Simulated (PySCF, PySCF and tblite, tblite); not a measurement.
# C6H12O2: conformers and averaged spectra, part 2 of 2

PySCF and tblite. Atoms count from 0. The steps go on from the part before.

## 8. Shieldings, conformer 1: PBE0/pcSseg-1 in chloroform

What the job is given:

```
{"job": {"xc": "PBE0", "basis": "pcSseg-1", "solvent": "chloroform", "kind": "nmr", "pop": false}, "charge": 0, "multiplicity": 1}
C      2.853296     0.636303     0.624124
O      1.623917    -0.056707     0.730227
C      0.517189     0.690056     0.609736
O      0.555034     1.879725     0.432192
C     -0.747380    -0.153482     0.719272
C     -0.739901    -0.885903     2.066436
C     -1.958710     0.767488     0.617262
C     -0.751639    -1.172890    -0.427139
H      2.947248     1.393805     1.416524
H      3.642928    -0.117574     0.724943
H      2.934563     1.145834    -0.347696
H     -0.718831    -0.174207     2.906492
H     -1.651082    -1.496386     2.164422
H      0.133063    -1.547778     2.153342
H     -2.885769     0.178460     0.686713
H     -1.961824     1.314612    -0.336027
H     -1.958465     1.514296     1.424097
H     -1.660327    -1.792545    -0.371737
H     -0.745699    -0.669698    -1.406647
H      0.124105    -1.834913    -0.373179
```

The log of the run:

```text
coarse grid: 16128 points
cycle   1  E = -385.6254917197  dE =  9.311e-01  |g| = 8.872e-01  |ddm| = 3.724e+00
cycle   2  E = -385.3903751889  dE =  2.351e-01  |g| = 1.453e+00  |ddm| = 1.506e+00
cycle   3  E = -385.7663668907  dE = -3.760e-01  |g| = 2.215e-01  |ddm| = 1.046e+00
cycle   4  E = -385.7754781728  dE = -9.111e-03  |g| = 6.796e-02  |ddm| = 1.922e-01
cycle   5  E = -385.7761760095  dE = -6.978e-04  |g| = 2.192e-02  |ddm| = 4.533e-02
cycle   6  E = -385.7762737081  dE = -9.770e-05  |g| = 4.459e-03  |ddm| = 1.832e-02
cycle   7  E = -385.7762777160  dE = -4.008e-06  |g| = 1.218e-03  |ddm| = 4.141e-03
final grid: 154128 points
cycle   8  E = -385.8468391504  dE = -3.798e-05  |g| = 1.420e-02  |ddm| = 4.242e-02
cycle   9  E = -385.8467948148  dE =  4.434e-05  |g| = 2.100e-02  |ddm| = 2.510e-02
cycle  10  E = -385.8468789553  dE = -8.414e-05  |g| = 2.183e-03  |ddm| = 1.489e-02
cycle  11  E = -385.8468798405  dE = -8.853e-07  |g| = 4.085e-04  |ddm| = 1.431e-03
cycle  12  E = -385.8468798627  dE = -2.217e-08  |g| = 2.071e-04  |ddm| = 3.850e-04
cycle  13  E = -385.8468798708  dE = -8.110e-09  |g| = 2.564e-05  |ddm| = 1.576e-04
cycle  14  E = -385.8468798710  dE = -1.355e-10  |g| = 7.639e-06  |ddm| = 2.937e-05
converged SCF energy = -385.8468798710

GIAO shielding tensors (ppm)
atom      isotropic    diamagn.    paramagn.     s11        s22        s33       span
  0 C      132.237     242.761    -110.524    101.810    117.204    177.696     75.886
  1 O      150.232     403.278    -253.046    -43.028    242.804    250.919    293.947
  2 C       -1.351     254.607    -255.958    -96.908     23.954     68.902    165.810
  3 O      -83.698     404.645    -488.344   -363.709   -213.073    325.687    689.396
  4 C      145.042     246.615    -101.573    134.948    135.813    164.365     29.417
  5 C      155.629     246.619     -90.990    136.790    145.927    184.170     47.380
  6 C      157.642     246.724     -89.082    145.048    146.668    181.210     36.162
  7 C      155.253     248.730     -93.478    136.151    145.181    184.426     48.274
  8 H       27.612      27.648      -0.035     23.675     25.204     33.958     10.283
  9 H       27.522      27.537      -0.014     23.447     25.880     33.241      9.794
 10 H       27.593      28.962      -1.369     23.687     25.221     33.871     10.184
 11 H       30.162      29.938       0.224     26.682     27.550     36.255      9.573
 12 H       30.258      30.046       0.212     26.687     27.985     36.102      9.415
 13 H       29.709      30.547      -0.838     25.454     28.744     34.929      9.475
 14 H       30.540      30.477       0.063     26.723     28.548     36.348      9.625
 15 H       29.930      30.897      -0.968     26.544     27.383     35.862      9.317
 16 H       29.989      30.631      -0.642     26.661     27.339     35.966      9.305
 17 H       30.233      31.613      -1.380     26.719     27.908     36.073      9.354
 18 H       30.152      31.787      -1.636     26.638     27.601     36.217      9.579
 19 H       29.750      31.959      -2.209     25.512     28.754     34.984      9.472
```

Run time: 32 s. Hardware: 1 thread of Arm Neoverse V1, shared host; peak memory 1.1 GiB.

In short: HOMO -7.92 eV, LUMO 0.37 eV; dipole 2.23 D.

## 9. Boltzmann average: properties at PBE0/pcSseg-1 in chloroform

What the job is given:

```
{"job": {"study": "conf", "smiles": "COC(=O)C(C)(C)C", "search": {"seed": 8903, "n_embed": 90, "ff_keep": 18, "window": 3.0, "nmax": 8, "temps": [200, 250, 298.15, 350, 400], "t_ref": 298.15, "order": 0.0005, "geom": true}, "level": {"nmr": {"xc": "PBE0", "basis": "pcSseg-1", "solvent": "chloroform"}, "change": "PBE0/pcSseg-1; solvent chloroform", "top": 4}, "kind": "conf"}, "charge": 0, "multiplicity": 1}
C      2.853296     0.636303     0.624124
O      1.623917    -0.056707     0.730227
C      0.517189     0.690056     0.609736
O      0.555034     1.879725     0.432192
C     -0.747380    -0.153482     0.719272
C     -0.739901    -0.885903     2.066436
C     -1.958710     0.767488     0.617262
C     -0.751639    -1.172890    -0.427139
H      2.947248     1.393805     1.416524
H      3.642928    -0.117574     0.724943
H      2.934563     1.145834    -0.347696
H     -0.718831    -0.174207     2.906492
H     -1.651082    -1.496386     2.164422
H      0.133063    -1.547778     2.153342
H     -2.885769     0.178460     0.686713
H     -1.961824     1.314612    -0.336027
H     -1.958465     1.514296     1.424097
H     -1.660327    -1.792545    -0.371737
H     -0.745699    -0.669698    -1.406647
H      0.124105    -1.834913    -0.373179
```

The log of the run:

```text
conformer  sym    E(xTB)   E(DFT)   G(298.15 K)  weight  dipole/D
    1     Cs      0.000    0.000    0.000   1.0000    2.227

mean shielding (ppm) by class
class atoms           200 K      250 K   298.15 K      350 K      400 K
  0 C  0            132.237    132.237    132.237    132.237    132.237
  1 O  1            150.232    150.232    150.232    150.232    150.232
  2 C  2             -1.351     -1.351     -1.351     -1.351     -1.351
  3 O  3            -83.698    -83.698    -83.698    -83.698    -83.698
  4 C  4            145.042    145.042    145.042    145.042    145.042
  5 C  5,6,7        156.175    156.175    156.175    156.175    156.175
  6 H  8,9,10        27.576     27.576     27.576     27.576     27.576
  7 H  11,12,13       30.08      30.08      30.08      30.08      30.08
```

It took 32 s on 1 thread of Arm Neoverse V1, shared host. This counts the runs that the step sums up.

Against the first level, at 298 K (shifts, ppm; largest changes first):

```csv
atoms,wB97X-D/pcSseg-1 in chloroform,PBE0/pcSseg-1 in chloroform,change
O1,185.1,190.7,+5.6
O3,420.4,424.7,+4.2
C2,187.7,186.5,-1.2
C0,53.5,52.9,-0.6
"C5, C6, C7",29.1,29.0,-0.1
C4,40.1,40.1,-0.0
"H11, H12, H13 and 6 more",1.17,1.17,-0.00
"H8, H9, H10",3.67,3.67,+0.00
```

Weights: from CAM-B3LYP/def2-SVPD in chloroform energies 1: 100 %; from PBE0/pcSseg-1 in chloroform energies 1: 100 % (with a dispersion term where the level has one and the same thermal terms, so they don't follow from the SCF energies alone). Times: 2.6 min and 32 s.

## 10. Outcome

The summary covers parts 1 to 2.

| quantity | value |
| --- | --- |
| conformers | 1; the first in weight is no. 1 (Cs), 100 % at 298 K |
| root-mean-square dipole | 2.38 D |
| averaged ¹³C shifts (wB97X-D/pcSseg-1 in chloroform) | 187.7, 53.5, 40.1, 29.1 ppm |
| averaged ¹H shifts (wB97X-D/pcSseg-1 in chloroform) | 3.67, 1.17 ppm |

The search found one conformer in the window, so the averages are its own values. Against 2 measured ¹³C shifts the average misses by 1.6 ppm. Against 1 measured ¹H shift the average misses by 0.03 ppm. Vibration is missing from the shifts, so part of that gap is not the functional's. Between wB97X-D/pcSseg-1 in chloroform and PBE0/pcSseg-1 in chloroform, O1 changes most, by 5.6 ppm.
